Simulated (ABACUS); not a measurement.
The system is CmAs.

```
CELL_PARAMETERS angstrom
0.00000 2.95050 2.95050
2.95050 0.00000 2.95050
2.95050 2.95050 0.00000
ATOMIC_POSITIONS crystal
Cm 0.50000 0.50000 0.50000
As 0.00000 0.00000 0.00000
```

| Item | Value |
| --- | --- |
| Program | ABACUS 3.10.1 |
| Task | single point |
| Functional | PBE |
| Potentials or basis | PseudoDojo NC SR 0.4.1 PBE standard, unnamed-code NC actinides |
| Cutoff | 1619 eV |
| Density cutoff | 6476 eV |
| Basis | plane waves |
| k mesh | 8 × 8 × 8 |
| Occupations | fermi-dirac, width 0.05 eV |
| Spin | collinear spin, ferromagnetic start |
| Starting moments | [7.0, 0.0] μB |

On this cell: pressure 1.1 GPa; largest force zero by symmetry; net moment 6.97 μB per cell; band gap on the k mesh none (metal or under the smearing width).

The same run follows on a disturbed copy (atoms moved at random, drawn with an rms of 0.05 Å):

```
Cm As
1.0
     0.00000    2.95050    2.95050
     2.95050    0.00000    2.95050
     2.95050    2.95050    0.00000
Cm As
1 1
Direct
  0.52265 0.51068 0.48384
  0.00092 0.99598 0.01162
```

Problem. What changes?

Solution. The energy (extrapolated to zero smearing) moves by +15.1 meV/atom; pressure 1.5 GPa; largest force 0.522 eV/Å; net moment 6.97 μB per cell; band gap on the k mesh none (metal or under the smearing width).

Forces in eV/Å, atoms in the order of the input:
```
Cm   0.171  0.079 -0.487
As  -0.171 -0.079  0.487
```

Stress tensor (GPa, compression positive):
```
 1.20 -0.02  0.14
-0.02  1.09  0.07
 0.14  0.07  2.15
```

Caveats: the magnetic or orbital state may not be the lowest; spin-orbit coupling is left out, which moves the levels of the heavy elements.

Run times: of two timed runs behind this (PBE single point; inputs of 2 atoms), the shorter took 74 s of wall time and the longer 9.9 min, on 4 MPI ranks of Intel Xeon 6975P-C (Granite Rapids). Launch command: `OMP_NUM_THREADS=1 mpirun -np 4 abacus > log`. The hosts were shared with other jobs.
